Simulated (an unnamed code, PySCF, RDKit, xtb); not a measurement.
# Solving GaSnH5O2, step by step, part 2 of 2

Task: start from the formula GaSnH5O2, draw up candidate structures, narrow them down in stages, and characterise the one that lies lowest at 298.15 K.

xtb, the unnamed code and PySCF; isolated molecules. Earlier steps stand in the parts before.

## 12. c952b at CCSD(T)/def2-SVP

The input, input.yaml:

```yaml
basis:
  gaussian:
    orbitals: def2-SVP
crystal:
  periodic: [false, false, false]
  atoms:
    - {symbol: Ga, position_ang: [-0.033161, 0.800968, -1.696023]}
    - {symbol: O, position_ang: [-0.245608, 1.280816, 0.017148]}
    - {symbol: O, position_ang: [-0.355581, -1.114230, -1.844020]}
    - {symbol: Sn, position_ang: [-2.398529, -0.763878, -2.653164]}
    - {symbol: H, position_ang: [-1.129953, 1.106034, 0.363699]}
    - {symbol: H, position_ang: [1.166224, 1.286893, -2.539202]}
    - {symbol: H, position_ang: [-0.318246, -1.570149, -0.990251]}
    - {symbol: H, position_ang: [-2.947463, -0.389335, -0.984033]}
    - {symbol: H, position_ang: [-1.528391, 0.989544, -2.613990]}
total_charge: 0
correlation:
  method: ccsd_t
  frozen_orbitals: {Sn: 4, O: 1, Ga: 9, H: 0}
```

Started as:

```
$ dft run input.yaml --threads 2 --pin off --max-ram 4350MiB --events-out events.jsonl --progress --plain --runs-dir runs
```

The program printed, shortened:

```text
Warning: RAYON_NUM_THREADS=2 ignored (pool sized by the plan → 2); use --threads N
Functional definition: HF
  name "HF"
[...]
1180 factors; integrals over basis functions are off by at most 1.0e-3 eV
[...]
mean field -62284.44385214 eV, -2288.9110936537 hartree, gradient 3.5e-6 eV, S^2 0.000000; 0 other end points of the search recorded, 0 dependent functions left out
15 core orbitals not correlated: weight in the atoms' cores, before any rotation towards them, 1.000 or more for the frozen orbitals, at most 0.000 for the correlated occupied ones
reference -62284.44385214 eV, -2288.9110936537 hartree; 22, 22 occupied and 74, 74 virtual orbitals, 1180 factors
second order -19.32076757 eV of doubles, -0.00000000 eV of singles
cycle   1  -19.19367688 eV  change    1.3e-1 eV  update   1.3e-1
[...]
cycle   9  -19.97530543 eV  change   -2.0e-5 eV  update   5.3e-5
perturbative correction -0.54566022 eV, -0.0200526431 hartree
Total energy: -62304.96481778 eV, -2289.6652252316 hartree
```

Wall time 19 s (2 threads of Arm Neoverse V1, shared host); peak memory 0.59 GiB.

## 13. Putting it together

Energies in kcal/mol from c826; G adds the thermal terms to the CCSD(T)/def2-SVP + MP2/def2-TZVPP - MP2/def2-SVP energy. The columns left of the relaxed level are at the tight-binding geometries.

```csv
label,SMILES,spin,GFN2-xTB,HF/STO-3G,r2SCAN-D4/def2-SVP,"r2SCAN-D4/def2-SVP, relaxed",HF/def2-SVP,MP2/def2-SVP,CCSD(T)/def2-SVP + MP2/def2-TZVPP - MP2/def2-SVP,G,share at equilibrium,T1
c826,[OH]1[GaH2][OH][SnH]1 ‡,singlet,0.0,0.0,0.0,0.0,0.0,0.0,0.0,0.0,100.0 %,0.012
c952b,[OH][GaH]1[H][SnH][OH]1 ‡,singlet,11.8,39.7,15.4,13.7,17.8,16.5,11.5,10.1,< 0.1 %,0.013
c730,[OH2][GaH2][O][SnH] ‡,singlet,18.6,62.6,26.0,25.2,31.4,26.2,23.8,22.3,< 0.1 %,0.017
```

‡ marks the bonded skeleton alone, with all bonds drawn single: no Lewis structure was assigned that passes a check against the bond lengths.

Lowest found: c826, `[OH]1[GaH2][OH][SnH]1` ‡, a singlet of point group Cs. Bond lengths: Ga1–O2 1.963 Å, Ga1–O3 1.963 Å, O2–Sn4 2.214 Å, O3–Sn4 2.214 Å, O2–H5 0.968 Å, Sn4–H6 1.804 Å, Ga1–H7 1.554 Å, Ga1–H8 1.565 Å, O3–H9 0.968 Å. Some angles: Ga1–O2–Sn4 98.7°, O2–Ga1–O3 86.3°, Ga1–O3–Sn4 98.7°, O2–Sn4–O3 74.6°, Ga1–O2–H5 112.5°, Sn4–O2–H5 112.7°, O2–Ga1–H7 107.4°, O2–Ga1–H8 108.8°, O3–Ga1–H7 107.4°, O3–Ga1–H8 108.8°.

```xyz
9

Ga    0.6258   -1.4944    0.0330
O    -1.0133   -0.5928   -0.5604
O     0.3464   -0.5942    1.7544
Sn   -1.6946    0.1861    1.3971
H    -0.8373    0.1102   -1.2020
H    -1.0003    1.8001    0.9900
H     0.2826   -2.9971    0.2337
H     1.8513   -0.8392   -0.6865
H     0.9930    0.1085    1.9135
```

‡ marks the bonded skeleton alone, with all bonds drawn single: no Lewis structure was assigned that passes a check against the bond lengths.

## 14. Density, orbitals and dipole (PBE0/def2-TZVPD)

The input, input.yaml:

```yaml
crystal:
  periodic: [false, false, false]
  atoms:
    - symbol: Ga
      position_ang: [0.625786, -1.494432, 0.032967]
    - symbol: O
      position_ang: [-1.013332, -0.592820, -0.560385]
    - symbol: O
      position_ang: [0.346422, -0.594160, 1.754355]
    - symbol: Sn
      position_ang: [-1.694648, 0.186112, 1.397051]
    - symbol: H
      position_ang: [-0.837267, 0.110231, -1.202049]
    - symbol: H
      position_ang: [-1.000269, 1.800120, 0.990008]
    - symbol: H
      position_ang: [0.282562, -2.997086, 0.233682]
    - symbol: H
      position_ang: [1.851265, -0.839154, -0.686518]
    - symbol: H
      position_ang: [0.992959, 0.108459, 1.913508]
basis:
  gaussian:
    orbitals: def2-TZVPD
hamiltonian:
  xc: pbe0
output:
  forces: true
  orbitals: {seedname: orbitals}
```

Started as:

```
$ dft run input.yaml --threads 2 --pin off --max-ram 4350MiB --events-out events.jsonl --progress --plain --runs-dir runs
```

The program printed, shortened:

```text
Warning: RAYON_NUM_THREADS=2 ignored (pool sized by the plan → 2); use --threads N
Functional definition: PBE0
  name "PBE0"
[...]
1535 factors; their error is unknown
[...]
mean field -62377.86520736 eV, -2292.3442651347 hartree, gradient 1.9e-5 eV, S^2 0.000000; 0 other end points of the search recorded, 0 dependent functions left out
[...]
reference -62377.86525234 eV, -2292.3442667880 hartree; 37, 37 occupied and 198, 198 virtual orbitals, 1535 factors
[...]
Atom 4 at    -0.837267     0.110231    -1.202049 Å, force    -0.049917    -0.251416     0.259460 eV/Å
Atom 5 at    -1.000269     1.800120     0.990008 Å, force    -0.062284    -0.097384     0.036600 eV/Å
Atom 6 at     0.282562    -2.997086     0.233682 Å, force    -0.014355    -0.075321     0.008426 eV/Å
Atom 7 at     1.851265    -0.839154    -0.686518 Å, force     0.052605     0.006977    -0.030895 eV/Å
Atom 8 at     0.992959     0.108459     1.913508 Å, force    -0.251018    -0.251232    -0.082825 eV/Å
Dipole moment:    -0.012855     0.374944     0.007751 e Å
```

Run time: 12 s. Hardware: 2 threads of Arm Neoverse V1, shared host; peak memory 0.78 GiB.

## 15. Frequencies after a tight-binding relaxation (GFN2-xTB)

The input, start.xyz:

```xyz
9
c826
Ga     0.625786    -1.494432     0.032967
O     -1.013332    -0.592820    -0.560385
O      0.346422    -0.594160     1.754355
Sn    -1.694648     0.186112     1.397051
H     -0.837267     0.110231    -1.202049
H     -1.000269     1.800120     0.990008
H      0.282562    -2.997086     0.233682
H      1.851265    -0.839154    -0.686518
H      0.992959     0.108459     1.913508
```

Started as:

```
$ xtb start.xyz --gfn 2 --ohess tight
```

The program printed, shortened:

```text
[...]
         ::                     SUMMARY                     ::
         :::::::::::::::::::::::::::::::::::::::::::::::::::::
         :: total energy             -14.092650680374 Eh    ::
         :: gradient norm              0.000367084807 Eh/a0 ::
         :: HOMO-LUMO gap              3.509900095790 eV    ::
         ::.................................................::
         :: SCC energy               -14.139562117636 Eh    ::
         :: -> isotropic ES            0.069613209657 Eh    ::
         :: -> anisotropic ES         -0.000029397250 Eh    ::
         :: -> anisotropic XC         -0.002117405485 Eh    ::
         :: -> dispersion             -0.006042432556 Eh    ::
         :: repulsion energy           0.046911437263 Eh    ::
         :: add. restraining           0.000000000000 Eh    ::
         :: total charge              -0.000000000000 e     ::
         :::::::::::::::::::::::::::::::::::::::::::::::::::::
[...]
          | TOTAL ENERGY              -14.092650680378 Eh   |
          | TOTAL ENTHALPY            -14.041744690642 Eh   |
          | TOTAL FREE ENERGY         -14.085558172903 Eh   |
          | GRADIENT NORM               0.000367002099 Eh/α |
[...]
```

## 16. Electronic excitations (TD-B3LYP/def2-SVPD)

An in-house driver calls PySCF's response routines at TD-B3LYP/def2-SVPD; it has no typed input.

The program printed:

```text
coarse grid: 38168 points
cycle   1  E = -2286.7940373646  dE = -1.801e+01  |g| = 3.711e+00  |ddm| = 1.698e+01
cycle   2  E = -2183.3793396732  dE =  1.034e+02  |g| = 1.224e+01  |ddm| = 1.162e+02
cycle   3  E = -2292.1487547054  dE = -1.088e+02  |g| = 9.580e-01  |ddm| = 1.167e+02
cycle   4  E = -2292.3635239781  dE = -2.148e-01  |g| = 7.834e-01  |ddm| = 3.083e+00
cycle   5  E = -2292.4545962404  dE = -9.107e-02  |g| = 1.901e-01  |ddm| = 1.041e+00
cycle   6  E = -2292.4578090039  dE = -3.213e-03  |g| = 9.422e-02  |ddm| = 3.324e-01
cycle   7  E = -2292.4594265955  dE = -1.618e-03  |g| = 3.380e-02  |ddm| = 1.868e-01
cycle   8  E = -2292.4597272047  dE = -3.006e-04  |g| = 5.203e-03  |ddm| = 5.964e-02
cycle   9  E = -2292.4597359790  dE = -8.774e-06  |g| = 1.360e-03  |ddm| = 1.402e-02
final grid: 76616 points
cycle  10  E = -2292.4597291538  dE = -1.437e-07  |g| = 1.412e-03  |ddm| = 8.760e-03
cycle  11  E = -2292.4597290682  dE =  8.554e-08  |g| = 1.695e-03  |ddm| = 5.359e-03
cycle  12  E = -2292.4597297654  dE = -6.971e-07  |g| = 3.270e-04  |ddm| = 2.759e-03
cycle  13  E = -2292.4597297898  dE = -2.438e-08  |g| = 3.956e-05  |ddm| = 5.382e-04
cycle  14  E = -2292.4597297900  dE = -2.410e-10  |g| = 6.808e-06  |ddm| = 5.115e-05
converged SCF energy = -2292.4597297900

Static polarisability (au): isotropic 81.325, principal 69.261 84.005 90.710

Singlet excitations
state   eV       nm        f      main configurations
  1   3.9167    316.6   0.01882   H->L 0.99
  2   4.8880    253.7   0.06864   H->L+1 0.97
  3   5.4875    225.9   0.00239   H-1->L 0.99
  4   5.7230    216.6   0.13156   H->L+2 0.98
  5   5.9304    209.1   0.00028   H-2->L 0.51, H->L+3 0.48
  6   6.0721    204.2   0.00255   H-3->L 0.98
  7   6.1199    202.6   0.02122   H->L+3 0.51, H-2->L 0.47
  8   6.2684    197.8   0.00819   H-1->L+1 0.98

Triplet excitations (Tamm-Dancoff, eV): 3.1696 4.0242 5.3664
```

The roots found:

```csv
excited state,energy (eV),strength
1,3.917,0.0188
2,4.888,0.0686
3,5.487,0.0024
4,5.723,0.1316
5,5.930,0.0003
6,6.072,0.0026
7,6.120,0.0212
8,6.268,0.0082
```

## 17. The cation at the same geometry (PBE0/def2-TZVPD)

Changes to input.yaml since step 14:

```diff
@@ -22,8 +22,5 @@
 basis:
-  gaussian:
-    orbitals: def2-TZVPD
-hamiltonian:
-  xc: pbe0
-output:
-  forces: true
-  orbitals: {seedname: orbitals}
+  gaussian: {orbitals: def2-TZVPD}
+total_charge: 1
+magnetization: {spin_polarized: true, initial_magnetization: 1}
+hamiltonian: {xc: {name: PBE0}}
```

Started as:

```
$ dft run input.yaml --threads 2 --pin off --max-ram 4350MiB --events-out events.jsonl --progress --plain --runs-dir runs
```

The program printed, shortened:

```text
Warning: RAYON_NUM_THREADS=2 ignored (pool sized by the plan → 2); use --threads N
[... 2 set-up lines as earlier in the session ...]
[...]
1535 factors; their error is unknown
[...]
mean field -62369.07679424 eV, -2292.0212969096 hartree, gradient 1.4e-5 eV, S^2 0.760889; 3 other end points of the search recorded, 0 dependent functions left out
reference -62369.07683796 eV, -2292.0212985165 hartree; 37, 36 occupied and 198, 199 virtual orbitals, 1535 factors
Total energy: -62369.07683796 eV, -2292.0212985165 hartree
```

Wall time 23 s (2 threads of Arm Neoverse V1, shared host); peak memory 1 GiB.

Difference from the parent: 8.79 eV.

## 18. The anion at the same geometry (PBE0/def2-TZVPD)

The input, input.yaml:

```yaml
basis:
  gaussian: {orbitals: def2-TZVPD}
crystal:
  periodic: [false, false, false]
  atoms:
    - {symbol: Ga, position_ang: [0.625786, -1.494432, 0.032967]}
    - {symbol: O, position_ang: [-1.013332, -0.592820, -0.560385]}
    - {symbol: O, position_ang: [0.346422, -0.594160, 1.754355]}
    - {symbol: Sn, position_ang: [-1.694648, 0.186112, 1.397051]}
    - {symbol: H, position_ang: [-0.837267, 0.110231, -1.202049]}
    - {symbol: H, position_ang: [-1.000269, 1.800120, 0.990008]}
    - {symbol: H, position_ang: [0.282562, -2.997086, 0.233682]}
    - {symbol: H, position_ang: [1.851265, -0.839154, -0.686518]}
    - {symbol: H, position_ang: [0.992959, 0.108459, 1.913508]}
total_charge: -1
magnetization: {spin_polarized: true, initial_magnetization: 1}
hamiltonian: {xc: {name: PBE0}}
scf: {lower_state_search: "off"}
```

Started as:

```
$ dft run input.yaml --threads 2 --pin off --max-ram 4350MiB --events-out events.jsonl --progress --plain --runs-dir runs
```

The program printed, shortened:

```text
Warning: RAYON_NUM_THREADS=2 ignored (pool sized by the plan → 2); use --threads N
[... 2 set-up lines as earlier in the session ...]
[...]
1535 factors; their error is unknown
[...]
mean field -62378.02982888 eV, -2292.3503148643 hartree, gradient 8.4e-6 eV, S^2 0.753322; 0 other end points of the search recorded, 0 dependent functions left out
reference -62378.02986844 eV, -2292.3503163180 hartree; 38, 37 occupied and 197, 198 virtual orbitals, 1535 factors
Total energy: -62378.02986844 eV, -2292.3503163180 hartree
Checks for a lower state left out: stability, starts, cluster_reference, orbital_swaps, neighbouring_geometries, increment
```

It took 11 s on 2 threads of Arm Neoverse V1, shared host; peak memory 0.86 GiB.

Parent less the species with the added electron: 0.16 eV.

## 19. The triplet at the same geometry (PBE0/def2-TZVPD)

The input, input.yaml:

```yaml
crystal:
  periodic: [false, false, false]
  atoms:
    - symbol: Ga
      position_ang: [0.625786, -1.494432, 0.032967]
    - symbol: O
      position_ang: [-1.013332, -0.592820, -0.560385]
    - symbol: O
      position_ang: [0.346422, -0.594160, 1.754355]
    - symbol: Sn
      position_ang: [-1.694648, 0.186112, 1.397051]
    - symbol: H
      position_ang: [-0.837267, 0.110231, -1.202049]
    - symbol: H
      position_ang: [-1.000269, 1.800120, 0.990008]
    - symbol: H
      position_ang: [0.282562, -2.997086, 0.233682]
    - symbol: H
      position_ang: [1.851265, -0.839154, -0.686518]
    - symbol: H
      position_ang: [0.992959, 0.108459, 1.913508]
basis:
  gaussian:
    orbitals: def2-TZVPD
total_charge: 0
hamiltonian:
  xc: pbe0
magnetization:
  spin_polarized: true
  initial_magnetization: 2
```

Started as:

```
$ dft run input.yaml --threads 2 --pin off --max-ram 4350MiB --events-out events.jsonl --progress --plain --runs-dir runs
```

The program printed, shortened:

```text
Warning: RAYON_NUM_THREADS=2 ignored (pool sized by the plan → 2); use --threads N
[... 2 set-up lines as earlier in the session ...]
[...]
1535 factors; their error is unknown
[...]
mean field -62374.71490431 eV, -2292.2284936332 hartree, gradient 3.5e-5 eV, S^2 2.006348; 2 other end points of the search recorded, 0 dependent functions left out
reference -62374.71495056 eV, -2292.2284953328 hartree; 38, 36 occupied and 197, 199 virtual orbitals, 1535 factors
Total energy: -62374.71495056 eV, -2292.2284953328 hartree
```

Wall time 20 s (2 threads of Arm Neoverse V1, shared host); peak memory 0.98 GiB.

It lies 3.15 eV above the singlet.

## 20. Results

What follows sums up all 2 parts.

| quantity | value |
| --- | --- |
| lowest structure found | [OH]1[GaH2][OH][SnH]1 ‡, singlet, Cs |
| next finalist | [OH][GaH]1[H][SnH][OH]1 ‡, singlet, 10.1 kcal/mol higher in G |
| share at equilibrium, among the finalists | 100.0 % |
| funnel | 45 starts, 35 minima at GFN2-xTB, 12 screening runs, 1 rescued, 3 relaxed, 3 ranked |
| harmonic wavenumbers, lowest and highest (r2SCAN-D4/def2-SVP) | 80 and 3831 cm⁻¹ |
| rotational constants, same geometry | 0.2274, 0.03532, 0.03171 cm⁻¹ |
| dipole moment (PBE0/def2-TZVPD) | 1.80 D |
| HOMO energy (PBE0/def2-TZVPD) | -6.72 eV |
| LUMO energy (PBE0/def2-TZVPD) | -1.61 eV |
| HOMO–LUMO gap (PBE0/def2-TZVPD) | 5.11 eV |
| lowest excitation (TD-B3LYP/def2-SVPD) | 3.92 eV (f = 0.019) |
| strongest of the states computed, same level | 5.72 eV (f = 0.132) |
| lowest triplet excitation, same level, Tamm-Dancoff | 3.17 eV |
| vertical ionisation energy | 8.79 eV |
| vertical electron affinity | 0.16 eV |
| vertical triplet less singlet | +3.15 eV |

What this shows: The lowest structure found is `[OH]1[GaH2][OH][SnH]1` ‡. Among the finalists first place is clear (10.1 kcal/mol); structures outside the list aren't covered. GFN2-xTB, HF/STO-3G, r2SCAN-D4/def2-SVP, r2SCAN-D4/def2-SVP, relaxed, HF/def2-SVP and MP2/def2-SVP already put its bonding pattern lowest among the structures in one piece. Spin-orbit coupling, which matters for elements this heavy, is left out. 2 minima inside the window were never screened. The search is not exhaustive (a finite list of starts, one conformer a finalist), so a lower isomer can't be ruled out. Patterns outside the rules of the enumeration were met only by chance.

‡ marks the bonded skeleton alone, with all bonds drawn single: no Lewis structure was assigned that passes a check against the bond lengths.
